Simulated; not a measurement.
**Ba: candidate structures**

Aim: relax 2 candidate structures of Ba by the same steps and rank them by energy.

Method: DFT PBE, scalar-relativistic, plane waves, PAW.

## 1. The system as given

Symmetry: P6/mmm, No. 191, hexagonal system. The conventional cell has a = 7.529 Å, b = 7.529 Å, c = 4.615 Å, α = 90.00°, β = 90.00°, γ = 120.00°. Around Ba (site symmetry -6m2) lie 3 Ba at 4.35 Å.

Structure file:

```
CELL_PARAMETERS angstrom
7.52878 0.00000 0.00000
-3.76439 6.52011 0.00000
0.00000 0.00000 4.61547
ATOMIC_POSITIONS crystal
Ba 0.00000 0.00000 0.00000
Ba 0.33333 0.66667 0.50000
Ba 0.66667 0.33333 0.50000
```

This is candidate A: omega type (P6/mmm, No. 191).

## 2. Quick check of gap, pressure and forces (candidate A)

The input, input.yaml:

```yaml
crystal:
  lattice:
    - [7.5287782099, 0.0, 0.0]
    - [-3.7643891049, 6.5201131892, 0.0]
    - [0.0, 0.0, 4.6154683808]
  atoms:
    - { symbol: Ba, position: [0.0, 0.0, 0.0] }
    - { symbol: Ba, position: [0.3333333333, 0.6666666667, 0.5] }
    - { symbol: Ba, position: [0.6666666667, 0.3333333333, 0.5] }
basis:
  ecutwfc: 420
kpoints:
  mp_grid: { grid: [3, 3, 4] }
hamiltonian:
  xc: pbe
scf:
  occupations: { method: gaussian, width: 0.1 }
  lower_state_search: "off"
output:
  forces: true
  stress: true
  eigenvalues: true
```

What it wrote, cut to the lines that bear on the results:

```text
[...]
SCF converged after 7 iterations
Free energy (F): -17848.367643 eV
[...]
E sigma→0 (E₀):  -17848.357520 eV
Entropy (-TS):   -0.020245 eV (-6.748 meV/atom)
Fermi energy:    4.659045 eV
[...]
--- Forces (eV/Å), atoms counted from 1 ---
  atom   1  Ba     0.00000000     0.00000000     0.00000000
  atom   2  Ba    -0.00000000    -0.00000000     0.00000000
  atom   3  Ba    -0.00000000     0.00000000     0.00000000
[...]
--- Stress (GPa, compression-positive) ---
       -1.011644      -0.000000       0.000000
       -0.000000      -1.011644       0.000000
        0.000000       0.000000      -1.307904
  P = ⅓ Tr σ = -1.1104 GPa (-11.104 kbar)
--- Band table (eV; the first three rows and the last of 9) ---
  k-point 0: bands = ["-24.6372", "-24.6090", "-24.5655", "-9.8854", "-9.8854", "-9.7589", "-9.7589", "-9.7138", "-9.6613", "-9.6293", "-9.6293", "-9.6274", "1.9628", "4.3857", "4.9591", "4.9591", "5.0021", "5.0021", "5.0967"]
[...]
```

Wall time 2.8 s (1 thread of an x86-64 CPU, shared host); peak memory 0.46 GiB.

The probe gives pressure -1.1 GPa, largest force 0.00 eV/Å, gap on this mesh none (metal). By this gap the next run takes a mesh of 9×9×10.

## 3. The relaxation (candidate A)

Changes to input.yaml since step 2:

```diff
@@ -12,3 +12,3 @@
 kpoints:
-  mp_grid: { grid: [3, 3, 4] }
+  mp_grid: { grid: [9, 9, 10] }
 hamiltonian:
@@ -17,3 +17,2 @@
   occupations: { method: gaussian, width: 0.1 }
-  lower_state_search: "off"
 output:
@@ -22 +21,6 @@
   eigenvalues: true
+relax:
+  adjacent_minimum: "off"
+  f_tol: 0.01
+  max_steps: 80
+  cell: { stress_tol: 0.05 }
```

What it wrote:

```text
Warning: RAYON_NUM_THREADS=1 ignored (pool sized by the plan → 1); use --threads N
Engine: dft, x86_64-unknown-linux-gnu
Pseudopotentials: kind: paw
Pseudopotential: Ba, paw, valence charge 10, recommended cutoff 420 eV (normal), Ba.paw
Functional definition: PBE
  parameter kappa = 0.804
  parameter beta = 0.06672455060314922
  exchange = pbe_x(kappa = kappa, mu = beta*pi^2/3)
  correlation = pbe_c(beta = beta)
Crystal: 3 atoms, lattice volume = 226.566 Å³
Basis set: ecut = 420 eV, 4407 PW (Γ), exchange–correlation on 108×108×64 points (8 copies of the dense FFT grid, shifted against one another)
Bands: 19, of which v1, the nominal top of the filled ones, is band 15 counted from 1 (14 counted from 0)
Symmetry: 24 space group operations
Space group: P6/mmm (ITA 191), of the structure as read, at distance tolerance 6.1e-5 Å
k-points: 72 of 810
Non-local potential: Ba, projectors of the file, l = 0: 3, l = 1: 2, l = 2: 2, l = 3: 2
PAW form: soft (Blöchl's): semilocal exchange-correlation on the pseudo side does not see the compensation charge
PAW one-centre angular grid: Ba, 194 points (default); XC on 64 Gauss nodes
Initial density: superposition of atomic densities (neutral atoms: chi_scale 0, normalization atom), corrected by the library's trained network
Initial wavefunctions: pseudopotential atomic-orbital guess
Functional: x = pbe(κ = 0.804, μ = 0.2195149727645171), c = pbe(β = 0.06672455060314922)
SCF iter   1: F=—  HF=-17848.349656 eV  |F-HF|=—  |Δ(HF+E_count)|=         —  Δρ=2.25e-3  dr2=6.70e-2  ethr=1.77e-3  ⟨swp⟩=6.9  Hψ=7817  notcnv=0
preconditioner: auto → Kerker (q_TF=auto, 1.948 Å⁻¹)  [metal: Δε(μ)=0.021 eV  Ē_g=1.324 eV  σ=0.100 eV  W_gap=0.12  n_scr=32 (ndim 8)  ℏωp=6.0 eV  f_vac=0.000  D(μ)=5.08/eV (n_scr^D=32)]
SCF iter   2: F=—  HF=-17848.342705 eV  |F-HF|=—  |Δ(HF+E_count)|=   6.95e-3  Δρ=1.45e-3  dr2=2.84e-2  ethr=2.23e-4  ⟨swp⟩=1.1  Hψ=1951  notcnv=0
SCF iter   3: F=—  HF=-17848.338281 eV  |F-HF|=—  |Δ(HF+E_count)|=   4.42e-3  Δρ=2.66e-4  dr2=1.87e-4  ethr=9.46e-5  ⟨swp⟩=2.0  Hψ=1594  notcnv=0
SCF iter   4: F=—  HF=-17848.338348 eV  |F-HF|=—  |Δ(HF+E_count)|=   6.64e-5  Δρ=9.18e-5  dr2=4.52e-5  ethr=6.22e-7  ⟨swp⟩=3.1  Hψ=2602  notcnv=0
SCF iter   5: F=—  HF=-17848.338359 eV  |F-HF|=—  |Δ(HF+E_count)|=   1.18e-5  Δρ=2.51e-5  dr2=1.68e-6  ethr=1.51e-7  ⟨swp⟩=2.0  Hψ=2101  notcnv=0
SCF iter   6: F=—  HF=-17848.338360 eV  |F-HF|=—  |Δ(HF+E_count)|=   3.66e-7  Δρ=4.94e-6  dr2=1.63e-7  ethr=5.60e-9  ⟨swp⟩=2.6  Hψ=2076  notcnv=0
SCF iter   7: F=-17848.338360 eV  HF=-17848.338360 eV  |F-HF|=4.90e-9  |Δ(HF+E_count)|=   1.80e-8  Δρ=1.70e-6  dr2=1.54e-8  ethr=3.33e-10  ⟨swp⟩=7.8  Hψ=7603  notcnv=0
SCF 1 converged in 7 iterations: F = -17848.338360 eV  dr2 = 1.54e-8
relax step   1: F+E_penalty+E_count = -17848.33835984 eV  Δ(F+E_penalty+E_count) = +0.000e0 eV  max|allowed force component| = 1.773e-17 eV/Å  Δτ_max = 0.0000 Å  P = -1.081 GPa  Ω = 226.566 Å³  (7 SCF iters, dr2 threshold 1.00e-7 eV, accepted)
Crystal: 3 atoms, lattice volume = 217.984 Å³
Basis set: ecut = 420 eV, 4287 PW (Γ), exchange–correlation on 108×108×64 points (8 copies of the dense FFT grid, shifted against one another)
Initial density: handed on by an earlier stage of this run
Initial wavefunctions: those handed on with the density
iter 1 solved again at ethr=1.74e-6 eV; its pass at ethr=3.10e-3 eV (dr2=5.22e-4 eV) is discarded
SCF iter   1: F=—  HF=-17848.395331 eV  |F-HF|=—  |Δ(HF+E_count)|=         —  Δρ=4.41e-4  dr2=5.04e-4  ethr=1.74e-6  ⟨swp⟩=3.0  Hψ=10526  notcnv=0
preconditioner: auto → Kerker (q_TF=auto, 1.960 Å⁻¹)  [metal: Δε(μ)=0.006 eV  Ē_g=1.338 eV  σ=0.100 eV  W_gap=0.03  n_scr=32 (ndim 8)  ℏωp=6.2 eV  f_vac=0.000  D(μ)=5.63/eV (n_scr^D=32)]
SCF iter   2: F=—  HF=-17848.395400 eV  |F-HF|=—  |Δ(HF+E_count)|=   6.82e-5  Δρ=2.67e-4  dr2=1.92e-4  ethr=1.68e-6  ⟨swp⟩=1.1  Hψ=1372  notcnv=0
SCF iter   3: F=—  HF=-17848.395474 eV  |F-HF|=—  |Δ(HF+E_count)|=   7.48e-5  Δρ=3.20e-5  dr2=4.29e-6  ethr=6.39e-7  ⟨swp⟩=2.5  Hψ=2109  notcnv=0
SCF iter   4: F=-17848.395476 eV  HF=-17848.395476 eV  |F-HF|=4.09e-8  |Δ(HF+E_count)|=   1.74e-6  Δρ=6.63e-6  dr2=2.14e-7  ethr=1.00e-9  ⟨swp⟩=6.0  Hψ=8956  notcnv=0
SCF 2 converged in 4 iterations: F = -17848.395476 eV  dr2 = 2.14e-7
relax step   2: F+E_penalty+E_count = -17848.39547614 eV  Δ(F+E_penalty+E_count) = -5.712e-2 eV  max|allowed force component| = 2.621e-17 eV/Å  Δτ_max = 0.0000 Å  P = -0.883 GPa  Ω = 217.984 Å³  energy of the carried Pulay correction = +6.508e-5 eV  (4 SCF iters, dr2 threshold 3.00e-7 eV, accepted)
Crystal: 3 atoms, lattice volume = 196.274 Å³
Basis set: ecut = 420 eV, 3819 PW (Γ), exchange–correlation on 108×108×64 points (8 copies of the dense FFT grid, shifted against one another)
iter 1 solved again at ethr=1.09e-5 eV; its pass at ethr=3.10e-3 eV (dr2=3.26e-3 eV) is discarded
SCF iter   1: F=—  HF=-17848.475002 eV  |F-HF|=—  |Δ(HF+E_count)|=         —  Δρ=1.29e-3  dr2=3.35e-3  ethr=1.09e-5  ⟨swp⟩=2.1  Hψ=10525  notcnv=0
preconditioner: auto → Kerker (q_TF=auto, 1.995 Å⁻¹)  [metal: Δε(μ)=0.021 eV  Ē_g=1.380 eV  σ=0.100 eV  W_gap=0.12  n_scr=26 (ndim 8)  ℏωp=6.5 eV  f_vac=0.000  D(μ)=5.34/eV (n_scr^D=32)]
SCF iter   2: F=—  HF=-17848.475289 eV  |F-HF|=—  |Δ(HF+E_count)|=   2.87e-4  Δρ=7.69e-4  dr2=1.24e-3  ethr=1.09e-5  ⟨swp⟩=1.0  Hψ=1370  notcnv=0
SCF iter   3: F=—  HF=-17848.475615 eV  |F-HF|=—  |Δ(HF+E_count)|=   3.26e-4  Δρ=9.01e-5  dr2=2.18e-5  ethr=4.14e-6  ⟨swp⟩=2.7  Hψ=2413  notcnv=0
SCF iter   4: F=—  HF=-17848.475626 eV  |F-HF|=—  |Δ(HF+E_count)|=   1.07e-5  Δρ=2.95e-5  dr2=2.52e-6  ethr=7.28e-8  ⟨swp⟩=2.0  Hψ=2446  notcnv=0
SCF iter   5: F=-17848.475626 eV  HF=-17848.475626 eV  |F-HF|=6.44e-8  |Δ(HF+E_count)|=   2.64e-7  Δρ=7.45e-6  dr2=2.12e-7  ethr=1.00e-9  ⟨swp⟩=8.8  Hψ=8928  notcnv=0
SCF 3 converged in 5 iterations: F = -17848.475626 eV  dr2 = 2.12e-7
relax step   3: F+E_penalty+E_count = -17848.47562635 eV  Δ(F+E_penalty+E_count) = -8.015e-2 eV  max|allowed force component| = 2.621e-17 eV/Å  Δτ_max = 0.0000 Å  P = -0.179 GPa  Ω = 196.274 Å³  energy of the carried Pulay correction = +2.415e-4 eV  (5 SCF iters, dr2 threshold 3.00e-7 eV, accepted)
Crystal: 3 atoms, lattice volume = 191.633 Å³
Basis set: ecut = 420 eV, 3699 PW (Γ), exchange–correlation on 108×108×64 points (8 copies of the dense FFT grid, shifted against one another)
iter 1 solved again at ethr=5.97e-7 eV; its pass at ethr=3.10e-3 eV (dr2=1.79e-4 eV) is discarded
SCF iter   1: F=—  HF=-17848.477985 eV  |F-HF|=—  |Δ(HF+E_count)|=         —  Δρ=3.16e-4  dr2=1.74e-4  ethr=5.97e-7  ⟨swp⟩=2.8  Hψ=10240  notcnv=0
preconditioner: auto → Kerker (q_TF=auto, 2.003 Å⁻¹)  [metal: Δε(μ)=0.002 eV  Ē_g=1.386 eV  σ=0.100 eV  W_gap=0.01  n_scr=26 (ndim 8)  ℏωp=6.6 eV  f_vac=0.000  D(μ)=5.49/eV (n_scr^D=32)]
SCF iter   2: F=—  HF=-17848.477993 eV  |F-HF|=—  |Δ(HF+E_count)|=   8.33e-6  Δρ=1.85e-4  dr2=6.27e-5  ethr=5.81e-7  ⟨swp⟩=1.0  Hψ=1368  notcnv=0
SCF iter   3: F=—  HF=-17848.478006 eV  |F-HF|=—  |Δ(HF+E_count)|=   1.27e-5  Δρ=2.06e-5  dr2=9.39e-7  ethr=2.09e-7  ⟨swp⟩=2.2  Hψ=2276  notcnv=0
SCF iter   4: F=—  HF=-17848.478006 eV  |F-HF|=—  |Δ(HF+E_count)|=   6.38e-7  Δρ=6.19e-6  dr2=1.10e-7  ethr=2.97e-10  ⟨swp⟩=7.8  Hψ=8504  notcnv=0
SCF iter   5: F=-17848.478006 eV  HF=-17848.478006 eV  |F-HF|=3.33e-9  |Δ(HF+E_count)|=   3.49e-8  Δρ=1.81e-6  dr2=1.21e-8  ethr=2.97e-10  ⟨swp⟩=4.4  Hψ=5011  notcnv=0
SCF 4 converged in 5 iterations: F = -17848.478006 eV  dr2 = 1.21e-8
relax step   4: F+E_penalty+E_count = -17848.47800632 eV  Δ(F+E_penalty+E_count) = -2.380e-3 eV  max|allowed force component| = 4.009e-17 eV/Å  Δτ_max = 0.0000 Å  P = +0.016 GPa  Ω = 191.633 Å³  energy of the carried Pulay correction = +2.816e-4 eV  (5 SCF iters, dr2 threshold 8.91e-8 eV, accepted)
Crystal: 3 atoms, lattice volume = 192.035 Å³
Basis set: ecut = 420 eV, 3711 PW (Γ), exchange–correlation on 108×108×64 points (8 copies of the dense FFT grid, shifted against one another)
iter 1 solved again at ethr=2.91e-8 eV; its pass at ethr=3.10e-3 eV (dr2=8.74e-6 eV) is discarded
SCF iter   1: F=—  HF=-17848.478093 eV  |F-HF|=—  |Δ(HF+E_count)|=         —  Δρ=4.66e-5  dr2=7.33e-6  ethr=2.91e-8  ⟨swp⟩=3.0  Hψ=10115  notcnv=0
preconditioner: auto → Kerker (q_TF=auto, 2.002 Å⁻¹)  [metal: Δε(μ)=0.001 eV  Ē_g=1.384 eV  σ=0.100 eV  W_gap=0.01  n_scr=26 (ndim 8)  ℏωp=6.6 eV  f_vac=0.000  D(μ)=5.51/eV (n_scr^D=32)]
SCF iter   2: F=—  HF=-17848.478090 eV  |F-HF|=—  |Δ(HF+E_count)|=   2.99e-6  Δρ=2.83e-5  dr2=2.82e-6  ethr=2.44e-8  ⟨swp⟩=1.1  Hψ=1373  notcnv=0
SCF iter   3: F=—  HF=-17848.478089 eV  |F-HF|=—  |Δ(HF+E_count)|=   1.76e-7  Δρ=3.70e-6  dr2=3.90e-8  ethr=9.41e-9  ⟨swp⟩=2.7  Hψ=2380  notcnv=0
SCF iter   4: F=-17848.478089 eV  HF=-17848.478089 eV  |F-HF|=1.64e-9  |Δ(HF+E_count)|=   5.69e-9  Δρ=9.92e-7  dr2=4.82e-9  ethr=2.98e-11  ⟨swp⟩=5.9  Hψ=6812  notcnv=0
SCF 5 converged in 4 iterations: F = -17848.478089 eV  dr2 = 4.82e-9
relax step   5: F+E_penalty+E_count = -17848.47808939 eV  Δ(F+E_penalty+E_count) = -8.307e-5 eV  max|allowed force component| = 3.238e-17 eV/Å  Δτ_max = 0.0000 Å  P = -0.001 GPa  Ω = 192.035 Å³  energy of the carried Pulay correction = +2.781e-4 eV  (4 SCF iters, dr2 threshold 8.94e-9 eV, accepted)
Basis set: ecut = 420 eV, 3711 PW (Γ), exchange–correlation on 100×100×60 points (8 copies of the dense FFT grid, shifted against one another)
Initial wavefunctions: pseudopotential atomic-orbital guess (no wavefunctions were taken with the density)
iter 1 solved again at ethr=7.12e-8 eV; its pass at ethr=3.10e-3 eV (dr2=2.13e-5 eV) is discarded
SCF iter   1: F=—  HF=-17848.477784 eV  |F-HF|=—  |Δ(HF+E_count)|=         —  Δρ=4.43e-5  dr2=3.67e-7  ethr=7.12e-8  ⟨swp⟩=3.8  Hψ=12463  notcnv=0
preconditioner: auto → Kerker (q_TF=auto, 2.002 Å⁻¹)  [metal: Δε(μ)=0.001 eV  Ē_g=1.385 eV  σ=0.100 eV  W_gap=0.01  n_scr=26 (ndim 8)  ℏωp=6.6 eV  f_vac=0.000  D(μ)=5.50/eV (n_scr^D=32)]
SCF iter   2: F=—  HF=-17848.477762 eV  |F-HF|=—  |Δ(HF+E_count)|=   2.15e-5  Δρ=2.32e-5  dr2=1.01e-7  ethr=1.22e-9  ⟨swp⟩=2.3  Hψ=2446  notcnv=0
SCF iter   3: F=—  HF=-17848.477763 eV  |F-HF|=—  |Δ(HF+E_count)|=   6.91e-7  Δρ=6.49e-7  dr2=7.16e-10  ethr=3.37e-10  ⟨swp⟩=2.0  Hψ=2463  notcnv=0
SCF iter   4: F=—  HF=-17848.477763 eV  |F-HF|=—  |Δ(HF+E_count)|=  3.53e-10  Δρ=1.66e-7  dr2=1.28e-10  ethr=2.39e-12  ⟨swp⟩=2.8  Hψ=2400  notcnv=0
SCF iter   5: F=-17848.477763 eV  HF=-17848.477763 eV  |F-HF|=7.28e-12  |Δ(HF+E_count)|=    0.00e0  Δρ=4.81e-8  dr2=9.28e-12  ethr=1.00e-12  ⟨swp⟩=6.8  Hψ=6889  notcnv=0
SCF 6 converged in 5 iterations: F = -17848.477763 eV  dr2 = 9.28e-12
relax step   6: F+E_penalty+E_count = -17848.47776309 eV  Δ(F+E_penalty+E_count) = +3.263e-4 eV  max|allowed force component| = 2.776e-17 eV/Å  Δτ_max = 0.0000 Å  P = -0.001 GPa  Ω = 192.035 Å³  stress off target by 9.31e-3 GPa  SCF on the basis re-selected at this cell (its energy is not comparable with the rows above)  (5 SCF iters)
basis re-selected at this cell: Δ(F+E_penalty+E_count) = +3.263e-4 eV, ΔP = +0.000 GPa vs the last step (what re-selecting the basis moved, of the pressure what is left beyond the Pulay correction that the steps carried, after the strain that the cell walked since its last selection, with what the two solves' SCF thresholds leave and, on support functions, any second-order correction that the steps lacked; it is no measure of the basis error at this ecutwfc). The dense FFT grid was sized anew with the basis: this SCF ran on 50×50×30 points, the steps before it on 54×54×32, so part of this shift can come from that change (see relax.cell in the input reference). This SCF's stress stands 9.31e-3 GPa from its target on what of the cell is left free (relax.cell.stress_tol is 5.00e-2 GPa) and its largest allowed force component is 2.78e-17 eV/Å (relax.f_tol is 1.00e-2 eV/Å): within both
SCF converged after 5 iterations
Free energy (F): -17848.477763 eV
Harris-Foulkes:  -17848.477763 eV  (|F-HF|=7.28e-12)
Internal energy: -17848.450243 eV  (E = F + TS)
E sigma→0 (E₀):  -17848.464003 eV
Entropy (-TS):   -0.027520 eV (-9.173 meV/atom)
Fermi energy:    5.731475 eV
--- Per-component energies (eV) ---
  E_band       = -259.177925
  E_kinetic    = 499.064255
  E_local      = -1147.873279  (includes V_loc(G=0)·N_el)
  E_nonlocal   = 171.261957
  E_hartree    = 363.080475
  E_xc         = -499.360122
  E_vxc        = -400.501584  (∫ρ·V_xc dr)
  E_paw        = -15677.467569  (= ΣΔE_a)
  E_vpaw       = -107.290176  (= ΣTr[D̂ρ^β])
  E_aug_tail   = -0.000005  (compensation charges beyond the density's cutoff)
  E_ewald      = -1557.155956
  E_smearing   = -0.027520  (= −TS)
  E_closure    = 0.000000  (closes the sum)
  Σ components = -17848.477763   (vs F -17848.477763, Δ=0.00e0)
--- Forces (eV/Å), atoms counted from 1 ---
  atom   1  Ba    -0.00000000     0.00000000     0.00000000
  atom   2  Ba     0.00000000     0.00000000     0.00000000
  atom   3  Ba    -0.00000000    -0.00000000     0.00000000
  max |Σ_I F_I| component: 4.63e-18 eV/Å
--- Stress (GPa, compression-positive) ---
       -0.005923      -0.000000       0.000000
       -0.000000      -0.005923       0.000000
        0.000000       0.000000       0.009306
  P = ⅓ Tr σ = -0.0008 GPa (-0.008 kbar)
--- Band table (eV; the first three rows and the last of 72) ---
  k-point 0: bands = ["-23.2100", "-23.1590", "-23.1198", "-8.5412", "-8.5412", "-8.3794", "-8.3794", "-8.2275", "-8.1470", "-8.1470", "-8.1370", "-8.1297", "2.9871", "5.4116", "6.1902", "6.1902", "6.2468", "6.2468", "6.3035"]
  k-point 1: bands = ["-23.2075", "-23.1569", "-23.1178", "-8.5368", "-8.5368", "-8.3705", "-8.3705", "-8.2622", "-8.1707", "-8.1687", "-8.1488", "-8.1488", "3.1141", "5.5722", "6.1435", "6.1435", "6.1617", "6.1617", "6.5200"]
  k-point 2: bands = ["-23.2010", "-23.1513", "-23.1126", "-8.5251", "-8.5251", "-8.3508", "-8.3455", "-8.3455", "-8.2688", "-8.2574", "-8.1550", "-8.1550", "3.4699", "5.9349", "5.9349", "5.9587", "6.0150", "6.0150", "7.1458"]
  k-point 71: bands = ["-23.1604", "-23.1604", "-23.0989", "-8.6284", "-8.5396", "-8.5396", "-8.4212", "-8.3514", "-8.3514", "-8.2285", "-8.2285", "-8.1626", "4.9363", "5.5732", "5.5732", "5.9630", "5.9630", "6.1819", "7.0182"]
--- Relaxed structure (5 steps of the walk, 5 accepted, 1 SCFs on fresh bases) ---
  F+E_penalty+E_count = -17848.47776309 eV   max|allowed force component| = 2.776e-17 eV/Å   (the final SCF, on the basis selected at the relaxed cell)
  cell:  # Å, volume = 192.0353 Å³
    - [7.2055388305531824, -2.762811659530216e-11, 0.0]
    - [-3.6027694152526646, 6.240179675228086, 0.0]
    - [0.0, 0.0, 4.2708805294854955]
  atoms:
    - { symbol: Ba, position: [-2.198332651466074e-34, -1.4051200467712678e-34, 0.0] }
    - { symbol: Ba, position: [0.3333333333333333, 0.6666666666666666, 0.4999999999999999] }
    - { symbol: Ba, position: [0.6666666666666666, 0.33333333333333326, 0.4999999999999999] }
```

Wall time 1.7 min (1 thread of an x86-64 CPU, shared host); peak memory 0.67 GiB.

Relaxation path:

```csv
step,E - E(step 1) (eV/cell),largest force component (eV/Å),pressure (GPa),volume (Å³)
1,0.0000,0.0000,-1.08,226.57
2,-0.0571,0.0000,-0.88,217.98
3,-0.1373,0.0000,-0.18,196.27
4,-0.1396,0.0000,0.02,191.63
5,-0.1397,0.0000,0.00,192.04
6,-0.1394,0.0000,0.00,192.04
```

Step 1 is the start. Step 6 repeats the geometry before it on a plane-wave basis chosen anew for that cell, so its energy need not be comparable with the rows above.

|  | before | after | change |
| --- | --- | --- | --- |
| a (Å) | 7.529 | 7.206 | -4.3 % |
| b (Å) | 7.529 | 7.206 | -4.3 % |
| c (Å) | 4.615 | 4.271 | -7.5 % |
| volume (Å³/atom) | 75.52 | 64.01 | -15.2 % |
| shortest distance (Å) | 4.347 | 4.160 | -4.3 % |
| space group (0.01 Å) | P6/mmm | P6/mmm | same |

The run keeps the 24 symmetry operations of the start, so it could not have lowered the symmetry.

## 4. Second relaxation, mesh chosen anew (candidate A)

Changes to input.yaml since step 3:

```diff
@@ -2,5 +2,5 @@
   lattice:
-    - [7.5287782099, 0.0, 0.0]
-    - [-3.7643891049, 6.5201131892, 0.0]
-    - [0.0, 0.0, 4.6154683808]
+    - [7.2055388306, 0.0, 0.0]
+    - [-3.6027694153, 6.2401796752, 0.0]
+    - [0.0, 0.0, 4.2708805295]
   atoms:
@@ -12,3 +12,3 @@
 kpoints:
-  mp_grid: { grid: [9, 9, 10] }
+  mp_grid: { grid: [9, 9, 12] }
 hamiltonian:
```

What it wrote, cut to the lines that bear on the results:

```text
Warning: RAYON_NUM_THREADS=1 ignored (pool sized by the plan → 1); use --threads N
[...]
[... 3 set-up lines as earlier in the session ...]
[...]
Crystal: 3 atoms, lattice volume = 192.035 Å³
Basis set: ecut = 420 eV, 3711 PW (Γ), exchange–correlation on 100×100×60 points (8 copies of the dense FFT grid, shifted against one another)
[...]
  F+E_penalty+E_count = -17848.47779763 eV   max|allowed force component| = 3.701e-17 eV/Å   (the final SCF, on the basis selected at the relaxed cell)
  cell:  # Å, volume = 192.0353 Å³
    - [7.205538830568352, 0.0, 0.0]
    - [-3.602769415284176, 6.240179675227409, 0.0]
    - [0.0, 0.0, 4.2708805295]
  atoms:
    - { symbol: Ba, position: [0.0, 0.0, 0.0] }
    - { symbol: Ba, position: [0.3333333333333333, 0.6666666666666666, 0.5] }
    - { symbol: Ba, position: [0.6666666666666666, 0.3333333333333333, 0.5] }
```

Wall time 37 s (1 thread of an x86-64 CPU, shared host); peak memory 0.64 GiB.

Relaxation path:

```
step  E - E(step 1) (eV/cell)  largest force component (eV/Å)  pressure (GPa)  volume (Å³)
   1                   0.0000                          0.0000            0.00       192.04
   2                   0.0000                          0.0000            0.00       192.04
```

Step 1 is the start. Step 2 repeats the geometry before it on a plane-wave basis chosen anew for that cell, so its energy need not be comparable with the rows above.

|  | before | after | change |
| --- | --- | --- | --- |
| a (Å) | 7.206 | 7.206 | 0.0 % |
| b (Å) | 7.206 | 7.206 | 0.0 % |
| c (Å) | 4.271 | 4.271 | 0.0 % |
| volume (Å³/atom) | 64.01 | 64.01 | 0.0 % |
| shortest distance (Å) | 4.160 | 4.160 | 0.0 % |
| space group (0.01 Å) | P6/mmm | P6/mmm | same |

Forces and stress were held to the start's 24 operations: a distortion of lower symmetry was not tested.

## 5. Candidate B: trigonal selenium type (P3_121, No. 152)

It takes space group P3_121 (No. 152, trigonal). Conventional cell: a = 5.872 Å, b = 5.872 Å, c = 6.662 Å, α = 90.00°, β = 90.00°, γ = 120.00°. Ba (site symmetry 2) is surrounded by 2 Ba at 3.19 Å.

```xyz
3
Lattice="5.8717 0.0000 0.0000 -2.9359 5.0851 0.0000 0.0000 0.0000 6.6617" Properties=species:S:1:pos:R:3 pbc="T T T"
Ba    1.3235    0.0000    2.2206
Ba   -0.6617    1.1462    4.4411
Ba    2.2741    3.9389    0.0000
```

[end of part 1 of 3]
